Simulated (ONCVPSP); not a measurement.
# An ONCV potential for platinum, from input to tests

Do these settings give a usable potential? It is generated, then checked for transferability, scattering, ghosts and hardness.

Method: ONCVPSP 4.0.1, PBEsol, scalar-relativistic.

## 1. Starting point

The settings as typed:

| Quantity | Value |
| --- | --- |
| element | platinum (Pt, Z = 78) |
| type | optimised norm-conserving Vanderbilt (ONCV) |
| frozen core | [Kr] 4d10 |
| valence charge | 32 |
| reference configuration | 4f14 5s2 5p6 5d9 (charge +1) |
| partial waves | 5s: rc 1.55 bohr, ncon 4, nbas 7, qcut 6.8 1/bohr, 2 projectors, debl 1.8 Ha; 5p: rc 1.55 bohr, ncon 3, nbas 6, qcut 10.3 1/bohr, 2 projectors, debl 3.7 Ha; 5d: rc 2.05 bohr, ncon 4, nbas 9, qcut 7.1 1/bohr, 3 projectors, debl 3.4 Ha; 4f: rc 0.50 bohr, ncon 4, nbas 8, qcut 19.7 1/bohr, 2 projectors, debl 0.9 Ha |
| local potential | polynomial inside 0.45 bohr (lpopt 5, dvloc0 0 Ha) |
| core correction | not asked for |

An earlier all-electron run gives the scale for the radii.

All-electron outer shells of the reference configuration (PBEsol, scalar-relativistic, ld1.x):

| shell | level (eV) | outermost node (bohr) | outermost maximum (bohr) |
| --- | --- | --- | --- |
| 5s | -110.12 | 0.49 | 0.87 |
| 4f | -78.33 | – | 0.38 |
| 5p | -64.33 | 0.53 | 0.98 |
| 5d | -14.33 | 0.57 | 1.26 |
| 6s | -12.89 | 1.14 | 2.30 |
| 6p | -6.56 | 1.35 | 3.06 |

## 2. The generation run

The input, Pt.dat:

```
# ATOM AND REFERENCE CONFIGURATION
# atsym  z   nc   nv     iexc    psfile
  Pt 78.00    9    4  -116133      upf
#
#   n    l    f
    1    0    2.00
    2    0    2.00
    2    1    6.00
    3    0    2.00
    3    1    6.00
    3    2   10.00
    4    0    2.00
    4    1    6.00
    4    2   10.00
    4    3   14.00
    5    0    2.00
    5    1    6.00
    5    2    9.00
#
# PSEUDOPOTENTIAL AND OPTIMIZATION
# lmax
    3
#
#   l,   rc,      ep,       ncon, nbas, qcut
    0    1.55    0.00    4    7    6.80
    1    1.55    0.00    3    6   10.30
    2    2.05    0.00    4    9    7.10
    3    0.50    0.00    4    8   19.70
#
# LOCAL POTENTIAL
# lloc, lpopt,  rc(5),   dvloc0
    4    5    0.45    0.00
#
# VANDERBILT-KLEINMAN-BYLANDER PROJECTORs
# l, nproj, debl
    0    2    1.80
    1    2    3.70
    2    3    3.40
    3    2    0.90
#
# MODEL CORE CHARGE
# icmod, fcfact, rcfact
    0    0.00    0.00
#
# LOG DERIVATIVE ANALYSIS
# epsh1, epsh2, depsh
   -6.00    5.00    0.04
#
# OUTPUT GRID
# rlmax, drl
    6.00    0.01
#
# TEST CONFIGURATIONS
# ncnf
    4
# nvcnf
#   n    l    f
    5
    4    3   14.00
    5    0    2.00
    5    1    6.00
    5    2    9.00
    6    0    1.00
#
    4
    4    3   14.00
    5    0    2.00
    5    1    6.00
    5    2    8.00
#
    4
    4    3   14.00
    5    0    2.00
    5    1    6.00
    5    2    7.00
#
    5
    4    3   14.00
    5    0    2.00
    5    1    6.00
    5    2    9.00
    6    1    1.00
#
```

Launch:

```
oncvpsp.x < Pt.dat > Pt.out
```

Output in Pt.out (without the consistency checks and plot data):

```text
ONCVPSP  (Optimized Norm-Conservinng Vanderbilt PSeudopotential)
scalar-relativistic version 4.0.1

#   n    l    f        energy (Ha)
    1    0    2.00    -2.8818667E+03
    2    0    2.00    -5.0652089E+02
    2    1    6.00    -4.3901158E+02
    3    0    2.00    -1.1920093E+02
    3    1    6.00    -9.9546084E+01
    3    2   10.00    -7.8238870E+01
    4    0    2.00    -2.5838261E+01
    4    1    6.00    -1.9393167E+01
    4    2   10.00    -1.1571163E+01
    4    3   14.00    -2.8785361E+00
    5    0    2.00    -4.0467164E+00
    5    1    6.00    -2.3640330E+00
    5    2    9.00    -5.2674491E-01

Reference configufation results
  iterations    27
  all-electron total energy (Ha)   -1.84080255D+04

Begin loop to  construct optimized pseudo wave functions
and semi-local pseudopoentials for all angular momenta

WARNING wellstate: moderately localized bound state found for n= 6 l=  0
WARNING scattering state with energy  0.05000000
WARNING will be used for the first projector

   Wellstate for l =  0  n =  7
     eigenvalue =   0.0500
     asymptotic potential =   0.5500
     half-point radius =  7.0607

Calculating optimized projector #   1

 for l=   0

    Fraction of norm inside rc  0.958335
    Optimizing pswf for qcut=   6.80 a_B^-1,  ecut=  23.14 Ha
    Residual kinetic energy error=  1.65D-04 Ha

    Energy error per electron        Cutoff
         Ha          eV             Ha
         0.01000     0.27211       15.15
         0.00100     0.02721       19.81
         0.00010     0.00272       29.59
         0.00001     0.00027       54.44

Calculating optimized projector #   2

 for l=   0

    Fraction of norm inside rc  0.033212
    Optimizing pswf for qcut=   6.80 a_B^-1,  ecut=  23.14 Ha
    Residual kinetic energy error=  1.13D-04 Ha

    Energy error per electron        Cutoff
         Ha          eV             Ha
         0.01000     0.27211        6.89
         0.00100     0.02721       18.23
         0.00010     0.00272       23.65
         0.00001     0.00027       60.04

   Wellstate for l =  1  n =  7
     eigenvalue =   1.3360
     asymptotic potential =   1.8360
     half-point radius =  3.4235

Calculating optimized projector #   1

 for l=   1

    Fraction of norm inside rc  0.881225
    Optimizing pswf for qcut=  10.30 a_B^-1,  ecut=  53.04 Ha
    Residual kinetic energy error=  1.36D-07 Ha

    Energy error per electron        Cutoff
         Ha          eV             Ha
         0.01000     0.27211       22.49
         0.00100     0.02721       31.51
         0.00010     0.00272       37.84
         0.00001     0.00027       42.63

Calculating optimized projector #   2

 for l=   1

    Fraction of norm inside rc  0.059339
    Optimizing pswf for qcut=  10.30 a_B^-1,  ecut=  53.04 Ha
    Residual kinetic energy error=  3.92D-08 Ha

    Energy error per electron        Cutoff
         Ha          eV             Ha
         0.01000     0.27211       11.71
         0.00100     0.02721       29.33
         0.00010     0.00272       37.12
         0.00001     0.00027       42.76

   Wellstate for l =  2  n =  8
     eigenvalue =   2.8733
     asymptotic potential =   3.3733
     half-point radius =  4.1809

   Wellstate for l =  2  n =  9
     eigenvalue =   6.2733
     asymptotic potential =   6.7733
     half-point radius =  3.6355

Calculating optimized projector #   1

 for l=   2

    Fraction of norm inside rc  0.767349
    Optimizing pswf for qcut=   7.11 a_B^-1,  ecut=  25.25 Ha
    Residual kinetic energy error=  1.43D-06 Ha

    Energy error per electron        Cutoff
         Ha          eV             Ha
         0.01000     0.27211       14.02
         0.00100     0.02721       17.89
         0.00010     0.00272       20.89
         0.00001     0.00027       23.19

Calculating optimized projector #   2

 for l=   2

    Fraction of norm inside rc  0.115383
    Optimizing pswf for qcut=   7.11 a_B^-1,  ecut=  25.25 Ha
    Residual kinetic energy error=  6.56D-06 Ha

    Energy error per electron        Cutoff
         Ha          eV             Ha
         0.01000     0.27211       14.78
         0.00100     0.02721       18.74
         0.00010     0.00272       22.03
         0.00001     0.00027       24.92

Calculating optimized projector #   3

 for l=   2

    Fraction of norm inside rc  0.093506
    Optimizing pswf for qcut=   7.11 a_B^-1,  ecut=  25.25 Ha
    Residual kinetic energy error=  9.44D-05 Ha

    Energy error per electron        Cutoff
         Ha          eV             Ha
         0.01000     0.27211       17.88
         0.00100     0.02721       22.21
         0.00010     0.00272       25.47
         0.00001     0.00027       32.85

WARNING wellstate: negative energy specified for n= 5 l=  3
WARNING scattering state with energy  0.25000000
WARNING will be used for the first projector

   Wellstate for l =  3  n =  5
     eigenvalue =   0.2500
     asymptotic potential =   0.7500
     half-point radius =  7.0790

Calculating optimized projector #   1

 for l=   3

    Fraction of norm inside rc  0.559234
    Optimizing pswf for qcut=  19.74 a_B^-1,  ecut= 194.85 Ha
    Residual kinetic energy error=  7.07D-01 Ha

    Energy error per electron        Cutoff
         Ha          eV             Ha
         0.01000     0.27211     1042.98
         0.00100     0.02721     1315.45
         0.00010     0.00272     1809.04

Calculating optimized projector #   2

 for l=   3

    Fraction of norm inside rc  0.000883
    Optimizing pswf for qcut=  19.74 a_B^-1,  ecut= 194.85 Ha
    Residual kinetic energy error=  1.39D-03 Ha

    Energy error per electron        Cutoff
         Ha          eV             Ha
         0.01000     0.27211      129.28
         0.00100     0.02721      204.41
         0.00010     0.00272      628.33
         0.00001     0.00027     1349.57

Construct Vanderbilt / Kleinmman-Bylander projectors

B matrix Hermiticity error, ll=   0
   1   2   -4.7542E-04

  Orthonormal projector coefficients  5.5150E+01  2.8138E+00

B matrix Hermiticity error, ll=   1
   1   2   -5.5254E-04

  Orthonormal projector coefficients  3.4102E+01  1.9628E+00

B matrix Hermiticity error, ll=   2
   1   2    2.9566E-04
   1   3   -4.6650E-04
   2   3    2.3860E-04

  Orthonormal projector coefficients  2.6126E+01  2.3347E+00 -6.6087E-01

B matrix Hermiticity error, ll=   3
   1   2    1.9707E-04

  Orthonormal projector coefficients -6.6822E+02 -4.0743E+01

Pseudoatom total energy -528.233422

Diagnostic tests using Vanderbilt-Kleinman-Bylander pseudopotentials
  1 or more projectors used as specified by nproj input data

   l    rcore       rmatch      e in        delta e   norm test  slope test

   0   1.5577201   1.6050159  -4.0467164   0.0000018   1.0002269   1.0002101
   0   1.5577201   1.6050159   0.0500000   0.0000248   1.0005731   1.0005731

   1   1.5577201   1.6050159  -2.3640330  -0.0000042   1.0001960   1.0002054
   1   1.5577201   1.6050159   1.3359670   0.0000900   1.0004124   1.0004124

   2   2.0511459   2.1134231  -0.5267449  -0.0000253   1.0001128   1.0000769
   2   2.0511459   2.1134231   2.8732551   0.0001024   1.0002519   1.0002519
   2   2.0511459   2.1134231   6.2732551  -0.0000415   1.0005360   1.0005360

   3   0.5028878   0.5181565  -2.8785361   0.0015422   1.0008343   1.0003390
   3   0.5028878   0.5181565   0.2500000   0.0001246   1.0016084   1.0016084

 Testing for bound ghosts
   n   l    E NL Schr. Eq   E Basis Diag.   E Cutoff

       0                      -58.090183     78.63  WARNING - GHOST(-)
   1   0       -4.046715       -4.046669     78.63

       1                      -31.386248     64.24  WARNING - GHOST(-)
   2   1       -2.364037       -2.363984     64.24

   3   2       -0.526770       -0.526446    131.84

   4   3       -2.876994       -2.830909   1534.34

 Testing for highly-localized positive-energy ghosts
       l    <radius>/rc     E Basis Diag.   E Cutoff

       0        0.257576        1.139571     78.63  WARNING - GHOST(+)

       2        0.156796        1.109077    131.84  WARNING - GHOST(+)

       3        0.434956      339.335753   1534.34  WARNING - GHOST(+)

Test configuration 0

   n   l     f        eae           eps        diff
   1   0  2.0000-2881.86673913
   2   0  2.0000 -506.52089190
   2   1  6.0000 -439.01158163
   3   0  2.0000 -119.20092683
   3   1  6.0000  -99.54608393
   3   2 10.0000  -78.23886955
   4   0  2.0000  -25.83826087
   4   1  6.0000  -19.39316677
   4   2 10.0000  -11.57116292
   4   3 14.0000   -2.87853606   -2.87699384    1.54D-03
   5   0  2.0000   -4.04671639   -4.04671458    1.82D-06
   5   1  6.0000   -2.36403297   -2.36403712   -4.15D-06
   5   2  9.0000   -0.52674491   -0.52677021   -2.53D-05

    Total energies and differences
      AE_ref= -1.84080255D+04  AE_tst= -1.84080255D+04  dif=  0.00D+00
      PS_ref= -5.28233422D+02  PS_tst= -5.28233422D+02  dif=  9.09D-13
      PSP excitation error= -9.09D-13

Test configuration 1

   n   l     f        eae           eps        diff
   1   0  2.0000-2881.56410020
   2   0  2.0000 -506.22110922
   2   1  6.0000 -438.71173483
   3   0  2.0000 -118.90040524
   3   1  6.0000  -99.24555742
   3   2 10.0000  -77.93861075
   4   0  2.0000  -25.53728080
   4   1  6.0000  -19.09220034
   4   2 10.0000  -11.27029216
   4   3 14.0000   -2.57756213   -2.57151484    6.05D-03
   5   0  2.0000   -3.74408267   -3.74285606    1.23D-03
   5   1  6.0000   -2.05947307   -2.05921439    2.59D-04
   5   2  9.0000   -0.22664960   -0.22670221   -5.26D-05
   6   0  1.0000   -0.20938898   -0.20936464    2.43D-05

    Total energies and differences
      AE_ref= -1.84080255D+04  AE_tst= -1.84083646D+04  dif= -3.39D-01
      PS_ref= -5.28233422D+02  PS_tst= -5.28572602D+02  dif= -3.39D-01
      PSP excitation error=  1.40D-04

Test configuration 2

   n   l     f        eae           eps        diff
   1   0  2.0000-2882.33884948
   2   0  2.0000 -506.99434441
   2   1  6.0000 -439.48499977
   3   0  2.0000 -119.67335340
   3   1  6.0000 -100.01850527
   3   2 10.0000  -78.71152594
   4   0  2.0000  -26.31018571
   4   1  6.0000  -19.86507240
   4   2 10.0000  -12.04307914
   4   3 14.0000   -3.35007526   -3.34623270    3.84D-03
   5   0  2.0000   -4.51390262   -4.51330205    6.01D-04
   5   1  6.0000   -2.82493968   -2.82477553    1.64D-04
   5   2  8.0000   -0.95216220   -0.95214364    1.86D-05

    Total energies and differences
      AE_ref= -1.84080255D+04  AE_tst= -1.84072906D+04  dif=  7.35D-01
      PS_ref= -5.28233422D+02  PS_tst= -5.27498448D+02  dif=  7.35D-01
      PSP excitation error= -1.04D-04

Test configuration 3

   n   l     f        eae           eps        diff
   1   0  2.0000-2882.87514504
   2   0  2.0000 -507.53244785
   2   1  6.0000 -440.02310527
   3   0  2.0000 -120.20896364
   3   1  6.0000 -100.55410890
   3   2 10.0000  -79.24760928
   4   0  2.0000  -26.84433436
   4   1  6.0000  -20.39911964
   4   2 10.0000  -12.57705098
   4   3 14.0000   -3.88318483   -3.87529925    7.89D-03
   5   0  2.0000   -5.03817594   -5.03674500    1.43D-03
   5   1  6.0000   -3.33960740   -3.33913134    4.76D-04
   5   2  7.0000   -1.42575296   -1.42553308    2.20D-04

    Total energies and differences
      AE_ref= -1.84080255D+04  AE_tst= -1.84061055D+04  dif=  1.92D+00
      PS_ref= -5.28233422D+02  PS_tst= -5.26313190D+02  dif=  1.92D+00
      PSP excitation error= -2.49D-04

Test configuration 4

   n   l     f        eae           eps        diff
   1   0  2.0000-2881.63935172
   2   0  2.0000 -506.29472315
   2   1  6.0000 -438.78534417
   3   0  2.0000 -118.97460923
   3   1  6.0000  -99.31975817
   3   2 10.0000  -78.01264740
   4   0  2.0000  -25.61181829
   4   1  6.0000  -19.16672333
   4   2 10.0000  -11.34475023
   4   3 14.0000   -2.65208429   -2.64960056    2.48D-03
   5   0  2.0000   -3.81960889   -3.81928373    3.25D-04
   5   1  6.0000   -2.13591379   -2.13582055    9.32D-05
   5   2  9.0000   -0.29916921   -0.29918572   -1.65D-05
   6   1  1.0000   -0.06704998   -0.06705307   -3.10D-06

    Total energies and differences
      AE_ref= -1.84080255D+04  AE_tst= -1.84081759D+04  dif= -1.50D-01
      PS_ref= -5.28233422D+02  PS_tst= -5.28383850D+02  dif= -1.50D-01
      PSP excitation error=  7.46D-05
```

Wall time 5.2 s (1 thread, shared host).

The projector energies used in the s channel were -4.047, 0.050 Ha; the program set a typed value aside. The projector energies used in the f channel were -2.879, 0.250 Ha; the program set a typed value aside.

All-electron and pseudo partial waves u(r) = r·R(r), from the program's wave files:

| r (bohr) | 4f AE | 4f PS |
| --- | --- | --- |
| 0.103 | 0.2476 | 0.0463 |
| 0.205 | 0.9207 | 0.5910 |
| 0.308 | 1.3471 | 1.4341 |
| 0.410 | 1.4193 | 1.5250 |
| 0.513 | 1.2947 | 1.2936 |
| 0.615 | 1.1008 | 1.0998 |
| 0.718 | 0.8983 | 0.8976 |
| 0.820 | 0.7181 | 0.7175 |
| 0.923 | 0.5646 | 0.5642 |
| 1.025 | 0.4410 | 0.4407 |
| 1.128 | 0.3417 | 0.3415 |
| 1.230 | 0.2645 | 0.2644 |
| 1.332 | 0.2044 | 0.2043 |
| 1.435 | 0.1574 | 0.1574 |
| 1.538 | 0.1212 | 0.1212 |
| 1.640 | 0.0936 | 0.0936 |
| 1.743 | 0.0722 | 0.0722 |
| 1.845 | 0.0558 | 0.0558 |
| 1.948 | 0.0431 | 0.0431 |
| 2.050 | 0.0334 | 0.0334 |
| 2.153 | 0.0259 | 0.0259 |
| 2.255 | 0.0201 | 0.0201 |
| 2.358 | 0.0156 | 0.0156 |
| 2.460 | 0.0121 | 0.0121 |
| 2.562 | 0.0094 | 0.0094 |
| 2.665 | 0.0073 | 0.0073 |

## 3. Transferability, from the output's test configurations

Energies count from the reference configuration 4f14 5s2 5p6 5d9; the error is all-electron less pseudo.

| valence configuration | charge | ΔE all-electron (eV) | error AE − PS (meV) |
| --- | --- | --- | --- |
| 4f14 5s2 5p6 5d9 6s1 | 0 | -9.226 | +3.8 |
| 4f14 5s2 5p6 5d8 | +2 | 19.997 | -2.8 |
| 4f14 5s2 5p6 5d7 | +3 | 52.245 | -6.8 |
| 4f14 5s2 5p6 5d9 6p1 | 0 | -4.091 | +2.0 |

## 4. Logarithmic derivatives

Taken from the files of the generation run. The phase is arctan(r·R′/R) of the radial function R, unwrapped, with energies in Ha. A pole is an energy at which the radial function vanishes at the test radius. The pseudo phase is shifted by a multiple of π to meet the all-electron one at the reference energy. Levels narrower than the energy grid can be missing from the poles. The last column is the largest difference on the grid between −0.5 and +0.5 Ha.

| channel | radius (bohr) | reference (Ha) | poles AE | poles PS | window around the reference with phases within 0.05 rad (Ha) | largest difference near zero (rad) |
| --- | --- | --- | --- | --- | --- | --- |
| s | 1.58 | -4.05 | -3.60 | -3.60, 1.13 | below 0.9 | 0.002 |
| p | 1.58 | -2.36 | -1.49 | -1.49 | the whole range | 0.000 |
| d | 2.08 | -0.53 | 0.04 | 0.04 | the whole range | 0.000 |
| f | 0.51 | -2.88 | none | none | the whole range | 0.000 |

Phases (rad) along the scan:

| E (Ha) | s AE | s PS | p AE | p PS |
| --- | --- | --- | --- | --- |
| -5.96 | 1.187 | 1.187 | 1.264 | 1.264 |
| -5.40 | 1.058 | 1.057 | 1.222 | 1.222 |
| -4.84 | 0.586 | 0.584 | 1.157 | 1.157 |
| -4.28 | -1.070 | -1.070 | 1.040 | 1.040 |
| -3.72 | -1.530 | -1.530 | 0.764 | 0.764 |
| -3.16 | -1.670 | -1.670 | -0.115 | -0.116 |
| -2.60 | -1.752 | -1.753 | -1.108 | -1.108 |
| -2.04 | -1.823 | -1.824 | -1.431 | -1.431 |
| -1.48 | -1.901 | -1.902 | -1.572 | -1.572 |
| -0.92 | -2.004 | -2.004 | -1.660 | -1.660 |
| -0.36 | -2.163 | -2.163 | -1.733 | -1.733 |
| 0.20 | -2.448 | -2.449 | -1.806 | -1.806 |
| 0.76 | -2.986 | -3.001 | -1.896 | -1.896 |
| 1.32 | -3.655 | -6.703 | -2.027 | -2.027 |
| 1.88 | -4.078 | -7.192 | -2.255 | -2.255 |
| 2.44 | -4.296 | -7.422 | -2.718 | -2.719 |
| 3.00 | -4.421 | -7.551 | -3.463 | -3.466 |
| 3.56 | -4.500 | -7.632 | -4.002 | -4.005 |
| 4.12 | -4.555 | -7.688 | -4.263 | -4.265 |
| 4.68 | -4.596 | -7.730 | -4.401 | -4.403 |

## 5. Convergence and ghost test

From the same output: the cutoffs (Ha) at which the residual kinetic energy of the hardest occupied pseudo-wave falls to 1 and 0.1 mHa per electron are 1315 Ha and 1809 Ha.

The program's own ghost test: GHOST(-) flagged for s at -1580.7 eV, p at -854.1 eV; GHOST(+) flagged for s at 31.0 eV, d at 30.2 eV, f at 9233.8 eV.

Cutoff (Ha) at which the first wave of each channel reaches a given error (Ha per electron):

| error | s | p | d | f |
| --- | --- | --- | --- | --- |
| 1.0e-02 | 15.1 | 22.5 | 14.0 | 1043.0 |
| 3.2e-03 | 17.8 | 27.6 | 16.1 | 1108.2 |
| 1.0e-03 | 19.8 | 31.5 | 17.9 | 1315.4 |
| 3.2e-04 | 22.0 | 34.8 | 19.3 | 1465.0 |
| 1.0e-04 | 29.6 | 37.8 | 20.9 | 1809.0 |

## 6. What came out

```
                                                quantity                                     value
  cutoffs for 1 and 0.1 mHa per electron, occupied waves                       1315 Ha and 1809 Ha
                                            bound ghosts         s at -1580.71 eV, p at -854.06 eV
                                          GHOST(+) flags      s at 31 eV, d at 30 eV, f at 9234 eV
                       largest miss of a reference level                               42 meV (4f)
                            largest test error (AE − PS)            -6.8 meV, for 4f14 5s2 5p6 5d7
largest phase difference near zero energy, channels read                                 0.002 rad
                 projector energies reset by the program  s: -4.047, 0.050 Ha; f: -2.879, 0.250 Ha
```

What this shows: A bound ghost (s, p) makes it unfit for use: electrons can fall into a state that the atom doesn't have. Already in the reference configuration the 4f level is off by 42 meV. The worst unpolarised test, 4f14 5s2 5p6 5d7, is off by 6.8 meV on 52.2 eV; by total energies transferability rates as good. Atomic tests can pass in spite of a ghost, since they solve only for the levels asked. It counts as very hard, with 1315 Ha needed at the looser tolerance. The 4f wave sets it; 5p needs 32 Ha. Near zero energy the phases of the channels with partial waves agree within 0.002 rad. The program also flags highly localised states, GHOST(+) (s, d, f). These are tests on the free atom; a crystal test is still owed.
